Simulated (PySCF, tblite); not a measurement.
**C₃H₁₂GeOSi: geometry, infrared bands and NMR shifts**

What infrared bands and NMR shifts should C₃H₁₂GeOSi (`CC[SiH2][GeH2][O]C`) show?

Computed with tblite 0.8.0 and PySCF 2.14.0, with density-fitted response routines of our own, on a single molecule in the gas phase. Atoms are numbered from 0 throughout.

## Step 1: Starting geometry

18 atoms, charge 0, multiplicity 1; geometry from: force field or distance geometry start.

Bonds of the start (Å): C0–C1 1.51, C1–Si2 1.90, Si2–Ge3 2.30, Ge3–O4 1.80, O4–C5 1.41, C0–H6 1.12, C0–H7 1.11, C0–H8 1.11, C1–H9 1.10, C1–H10 1.11, Si2–H11 1.46, Si2–H12 1.48, Ge3–H13 1.56, Ge3–H14 1.56, C5–H15 1.10, C5–H16 1.10, C5–H17 1.10.

## Step 2: Relaxing the molecule with GFN2-xTB

The job: settings as JSON, then the geometry in Å.

```
{"job": {"kind": "relax", "xc": "GFN2-xTB", "basis": "xTB"}, "charge": 0, "multiplicity": 1}
C     -2.137700     0.950000     0.215200
C     -2.326800    -0.449000    -0.325400
Si    -0.804700    -1.521300     0.033000
Ge     0.998100    -0.397600    -0.851000
O      2.268500    -0.081000     0.385700
C      3.176800     0.776600    -0.258000
H     -3.165100     1.383000     0.331400
H     -1.570700     0.987400     1.171600
H     -1.625500     1.571300    -0.543200
H     -2.375800    -0.369300    -1.425600
H     -3.253800    -0.919100     0.052200
H     -0.681500    -1.850200     1.446700
H     -0.947800    -2.778300    -0.726000
H      1.685800    -1.261500    -1.953700
H      0.570300     0.983900    -1.430300
H      4.220900     0.535600     0.004500
H      3.054600     0.615100    -1.335700
H      2.905800     1.830700    -0.067900
```

Command:

```bash
$ OMP_NUM_THREADS=1 python probes_run.py task.json out
```

One launch serves the whole session: the jobs run in the order shown.

Standard output:

```text
step      E/eV     max force
  0    -551.04551    1.224
  1    -551.13526    0.711
  2    -551.23093    0.895
  3    -551.29268    0.738
  4    -551.34942    0.513
  5    -551.37578    0.364
  6    -551.40047    0.395
  7    -551.41577    0.302
  8    -551.42915    0.254
  9    -551.44383    0.372
 10    -551.46111    0.494
 11    -551.47816    0.367
 12    -551.49094    0.234
 13    -551.50031    0.209
 14    -551.51021    0.347
 15    -551.51967    0.309
 16    -551.52659    0.205
 17    -551.53177    0.181
 18    -551.53705    0.222
 19    -551.54396    0.291
 20    -551.55262    0.233
 21    -551.56108    0.190
 22    -551.56863    0.281
 23    -551.57681    0.304
 24    -551.58511    0.276
 25    -551.59150    0.159
 26    -551.59613    0.132
 27    -551.60043    0.185
 28    -551.60596    0.207
 29    -551.61372    0.198
 30    -551.62232    0.210
 31    -551.62909    0.191
 32    -551.63422    0.150
 33    -551.63867    0.161
 34    -551.64208    0.171
 35    -551.64535    0.153
 36    -551.64848    0.142
 37    -551.65278    0.143
 38    -551.65459    0.153
 39    -551.65729    0.100
 40    -551.65876    0.100
 41    -551.66020    0.101
 42    -551.66135    0.098
 43    -551.66222    0.078
 44    -551.66264    0.035
 45    -551.66289    0.034
 46    -551.66314    0.041
 47    -551.66344    0.052
 48    -551.66376    0.040
 49    -551.66405    0.040
 50    -551.66430    0.041
 51    -551.66455    0.048
 52    -551.66480    0.049
 53    -551.66501    0.032
 54    -551.66517    0.030
 55    -551.66532    0.029
 56    -551.66553    0.049
 57    -551.66586    0.066
 58    -551.66633    0.070
 59    -551.66684    0.052
 60    -551.66727    0.041
 61    -551.66758    0.038
 62    -551.66784    0.043
 63    -551.66808    0.038
 64    -551.66829    0.033
 65    -551.66847    0.034
 66    -551.66868    0.045
 67    -551.66902    0.061
 68    -551.66955    0.069
 69    -551.67015    0.059
 70    -551.67064    0.059
 71    -551.67099    0.049
 72    -551.67135    0.052
 73    -551.67208    0.065
 74    -551.67285    0.084
 75    -551.67367    0.086
 76    -551.67428    0.063
 77    -551.67471    0.088
 78    -551.67546    0.078
 79    -551.67600    0.054
 80    -551.67662    0.035
 81    -551.67674    0.030
 82    -551.67706    0.037
 83    -551.67733    0.040
 84    -551.67769    0.047
 85    -551.67800    0.043
 86    -551.67824    0.055
 87    -551.67856    0.052
 88    -551.67888    0.040
 89    -551.67951    0.047
 90    -551.67983    0.046
 91    -551.68020    0.042
 92    -551.68045    0.038
 93    -551.68072    0.049
 94    -551.68068    0.066
 95    -551.68119    0.034
 96    -551.68139    0.034
 97    -551.68186    0.039
 98    -551.68213    0.044
 99    -551.68261    0.037
100    -551.68286    0.029
101    -551.68299    0.024
102    -551.68306    0.023
103    -551.68316    0.024
104    -551.68326    0.023
105    -551.68335    0.025
106    -551.68342    0.019
107    -551.68347    0.016
108    -551.68352    0.017
109    -551.68355    0.012
110    -551.68358    0.010
```

Step by step: (not every step is listed)

```csv
step,energy from step 0 (eV),largest force (eV/Å)
0,0.0000,1.2238
1,-0.0897,0.7109
2,-0.1854,0.8952
3,-0.2472,0.7382
4,-0.3039,0.5132
5,-0.3303,0.3639
6,-0.3550,0.3949
7,-0.3703,0.3024
8,-0.3836,0.2543
17,-0.4863,0.1813
26,-0.5506,0.1319
35,-0.5998,0.1528
44,-0.6171,0.0351
53,-0.6195,0.0324
62,-0.6223,0.0432
71,-0.6255,0.0487
80,-0.6311,0.0348
89,-0.6340,0.0470
98,-0.6366,0.0437
105,-0.6378,0.0247
106,-0.6379,0.0190
107,-0.6380,0.0162
108,-0.6380,0.0175
109,-0.6380,0.0120
110,-0.6381,0.0099
```

Close pairs (by a distance rule), those that changed most:

```csv
bond,before (Å),after (Å),change (Å)
Si2–Ge3,2.301,2.348,+0.047
C0–H6,1.121,1.089,-0.032
Ge3–H13,1.561,1.534,-0.026
C0–H7,1.112,1.088,-0.025
Ge3–H14,1.558,1.538,-0.020
Ge3–O4,1.801,1.781,-0.020
C0–H8,1.106,1.091,-0.015
C1–H10,1.106,1.091,-0.015
```

The end geometry stands in the next job.

## Step 3: Infrared spectrum with GFN2-xTB

The job: settings as JSON, then the geometry in Å.

```
{"job": {"kind": "ir", "xc": "GFN2-xTB", "basis": "xTB"}, "charge": 0, "multiplicity": 1}
C     -2.294015     0.921903     0.306643
C     -2.414977    -0.513444    -0.194607
Si    -0.756887    -1.451443    -0.088891
Ge     0.895990    -0.294444    -1.290123
O      2.055992     0.046321     0.018044
C      3.287694     0.693354    -0.172655
H     -3.237612     1.454766     0.200758
H     -2.010909     0.937457     1.356787
H     -1.534339     1.461430    -0.260189
H     -2.768936    -0.504125    -1.227987
H     -3.174140    -1.036951     0.387594
H     -0.345029    -1.575361     1.311977
H     -0.931940    -2.800199    -0.648671
H      1.723972    -0.990927    -2.377772
H      0.630911     1.061059    -1.966265
H      3.809633     0.697193     0.786444
H      3.905044     0.173370    -0.911224
H      3.150789     1.726358    -0.506278
```

Standard output:

```text
mode    cm-1     km/mol
  1      10.8      0.03
  2      68.5      0.07
  3      85.5      0.71
  4      98.1      2.77
  5     107.0      1.10
  6     119.1      1.10
  7     218.3      5.22
  8     223.8      0.94
  9     268.8      3.63
 10     336.1     44.82
 11     363.4     14.55
 12     441.0     56.26
 13     467.3    124.20
 14     560.1     15.24
 15     605.4     50.05
 16     631.1    379.94
 17     683.4    287.10
 18     714.1     18.19
 19     748.4    122.33
 20     770.4    312.29
 21     883.4    279.41
 22     971.6      8.69
 23    1014.0      5.27
 24    1060.5    148.79
 25    1072.1     10.97
 26    1136.8      4.43
 27    1144.9     11.13
 28    1234.1      2.54
 29    1276.9      1.82
 30    1415.3      2.29
 31    1419.8      3.74
 32    1477.9      0.82
 33    1486.0      4.02
 34    1493.8      0.83
 35    1497.8      2.68
 36    1507.1      4.40
 37    1706.4    439.92
 38    1771.6    702.05
 39    2190.4    334.34
 40    2237.8    243.64
 41    2916.0     52.23
 42    2931.3     45.78
 43    2960.4     31.39
 44    2967.1     51.44
 45    2983.7     10.65
 46    2995.2     62.35
 47    3018.1     41.03
 48    3033.3     25.99
```

Which atoms move in the most intense modes:

```csv
cm⁻¹,km/mol,atoms
631,379.9,"H12 40 %, H11 21 %, H13 16 %"
683,287.1,"H13 28 %, H14 24 %, C1 16 %"
770,312.3,"H12 40 %, H11 35 %"
883,279.4,"H14 48 %, H13 45 %"
1706,439.9,"H14 70 %, H13 29 %"
1772,702.0,"H13 69 %, H14 29 %"
2190,334.3,H12 97 %
2238,243.6,H11 97 %
```

## Step 4: Nuclear shieldings: PBE0/pcSseg-1

Settings changed since step 3:

```diff
@@ -1,2 +1,2 @@
-{"job": {"kind": "ir", "xc": "GFN2-xTB", "basis": "xTB"}, "charge": 0, "multiplicity": 1}
+{"job": {"kind": "nmr", "xc": "PBE0", "basis": "pcSseg-1"}, "charge": 0, "multiplicity": 1}
 C     -2.294015     0.921903     0.306643
```

Method: GIAO PBE0/pcSseg-1 NMR shielding, non-relativistic, gas phase.

Standard output:

```text
coarse grid: 64216 points
cycle   1  E = -2562.2431182333  dE = -3.654e-01  |g| = 1.122e+00  |ddm| = 3.682e+00
cycle   2  E = -2561.9335305756  dE =  3.096e-01  |g| = 1.655e+00  |ddm| = 1.876e+00
cycle   3  E = -2562.3764482538  dE = -4.429e-01  |g| = 3.035e-01  |ddm| = 1.484e+00
cycle   4  E = -2562.3921162454  dE = -1.567e-02  |g| = 7.815e-02  |ddm| = 2.346e-01
cycle   5  E = -2562.3929214224  dE = -8.052e-04  |g| = 1.542e-02  |ddm| = 6.839e-02
cycle   6  E = -2562.3929752517  dE = -5.383e-05  |g| = 4.412e-03  |ddm| = 1.855e-02
cycle   7  E = -2562.3929795251  dE = -4.273e-06  |g| = 8.655e-04  |ddm| = 3.715e-03
final grid: 134264 points
cycle   8  E = -2562.3929557704  dE = -1.053e-08  |g| = 9.995e-04  |ddm| = 2.162e-03
cycle   9  E = -2562.3929556684  dE =  1.021e-07  |g| = 1.271e-03  |ddm| = 1.722e-03
cycle  10  E = -2562.3929559615  dE = -2.931e-07  |g| = 1.281e-04  |ddm| = 9.338e-04
cycle  11  E = -2562.3929559645  dE = -3.062e-09  |g| = 2.454e-05  |ddm| = 9.850e-05
cycle  12  E = -2562.3929559646  dE = -1.078e-10  |g| = 3.973e-06  |ddm| = 2.576e-05
converged SCF energy = -2562.3929559646

GIAO shielding tensors (ppm)
atom      isotropic    diamagn.    paramagn.     s11        s22        s33       span
  0 C      174.141     249.386     -75.245    166.655    168.994    186.775     20.120
  1 C      182.173     251.815     -69.642    175.887    182.146    188.486     12.599
  2 Si     407.939     880.891    -472.952    372.312    397.808    453.696     81.384
  3 Ge    1388.991    2759.543   -1370.552   1210.163   1282.920   1673.890    463.727
  4 O      349.536     405.007     -55.471    305.777    366.404    376.428     70.651
  5 C      126.301     240.154    -113.853     95.934     97.207    185.762     89.829
  6 H       30.193      28.655       1.538     24.920     27.392     38.268     13.349
  7 H       30.632      31.590      -0.958     26.677     28.523     36.697     10.021
  8 H       30.385      32.768      -2.383     24.752     31.043     35.361     10.609
  9 H       31.053      30.427       0.626     26.745     28.750     37.664     10.919
 10 H       30.720      29.040       1.680     25.433     28.504     38.222     12.788
 11 H       27.683      29.812      -2.129     23.898     26.459     32.692      8.794
 12 H       27.478      29.022      -1.544     23.355     25.750     33.330      9.975
 13 H       26.463      30.055      -3.592     20.280     22.057     37.052     16.772
 14 H       26.298      31.040      -4.742     20.996     21.955     35.943     14.947
 15 H       27.626      28.052      -0.427     23.000     24.871     35.007     12.007
 16 H       28.240      27.500       0.740     24.110     25.260     35.351     11.242
 17 H       28.154      28.790      -0.636     23.935     25.319     35.207     11.271
```

Run time: 62 s. Hardware: 1 thread of Arm Neoverse N1, shared host; peak memory 0.99 GiB.

Shifts follow as δ = σ(reference) − σ, with reference shieldings (ppm) from runs at the same level and on the same kind of geometry: 1H TMS 31.72, 13C TMS 186.9, 29Si TMS 349.2, 17O H2O 336.1, 73Ge GeMe4 1331. The references are single molecules in the gas phase, so shifts against H2O, NH3, PH3, H3PO4 or CFCl3 are not on the usual liquid scales and can be off by tens of ppm. Atoms listed in one row are averaged.

```csv
atoms,environment,σ (ppm),δ (ppm)
C5,methyl carbon bonded to O,126.3,60.6
C0,methyl carbon,174.1,12.8
C1,sp3 CH2 bonded to Si,182.2,4.8
"H13, H14","hydrogen on a germanium bonded to O, Si",26.38,5.34
"H11, H12","hydrogen on a silicon bonded to C, Ge",27.58,4.14
"H15, H16, H17",hydrogen on a methyl carbon bonded to O,28.01,3.71
"H6, H7, H8",hydrogen on a methyl carbon,30.40,1.31
"H9, H10",hydrogen on an sp3 CH2 bonded to Si,30.89,0.83
Si2,"silicon bonded to C, Ge, 2 H",407.9,-58.8
Ge3,"germanium bonded to O, Si, 2 H",1389,-58
O4,"oxygen bonded to C, Ge",349.5,-13.5
```

The run also stored atomic charges by several schemes (e):

```csv
atoms,Mulliken,IAO,Hirshfeld,ESP fit
C0,-0.30,-0.41,-0.12,-0.18
C1,-0.57,-0.52,-0.15,-0.09
Si2,0.53,0.49,0.27,0.23
Ge3,0.26,0.56,0.31,0.38
O4,-0.73,-0.62,-0.26,-0.40
C5,0.00,-0.20,-0.05,-0.11
```

Mayer bond orders: C0–C1 1.05, C1–Si2 0.92, Si2–Ge3 0.89, Ge3–O4 0.79, O4–C5 0.93.

## Step 5: What came out

| quantity | value |
| --- | --- |
| strongest single infrared mode (GFN2-xTB) | 1772 cm⁻¹, 702 km/mol |
| zero-point energy (GFN2-xTB) | 84.8 kcal/mol |
| 13C shifts against TMS (PBE0/pcSseg-1) | 60.6, 12.8, 4.8 ppm |
| 1H shifts against TMS (PBE0/pcSseg-1, means over atoms taken as alike) | 5.34, 4.14, 3.71, 1.31, 0.83 ppm |
| 29Si shifts against TMS (PBE0/pcSseg-1) | -58.8 ppm |
| 73Ge shifts against GeMe4 (PBE0/pcSseg-1) | -58 ppm |
| 17O shifts against H2O (PBE0/pcSseg-1) | -13.5 ppm |

What this shows: Relaxing lowered the energy by 0.638 eV in 110 steps; the close pair that moved most is Si2–Ge3, from 2.301 to 2.348 Å. All 48 modes are real, so the xTB geometry is a minimum. The strongest single mode, at 1772 cm⁻¹, moves mainly H13. GFN2-xTB is a fitted tight-binding method: band positions and strengths are rough. Its intensities can rank the bands wrongly. At PBE0/pcSseg-1: Shielding is most anisotropic at Ge3 (span 464 ppm, paramagnetic term -1371 ppm). Spin-orbit coupling is left out, which matters for shieldings and couplings at and beside the heavy atoms.
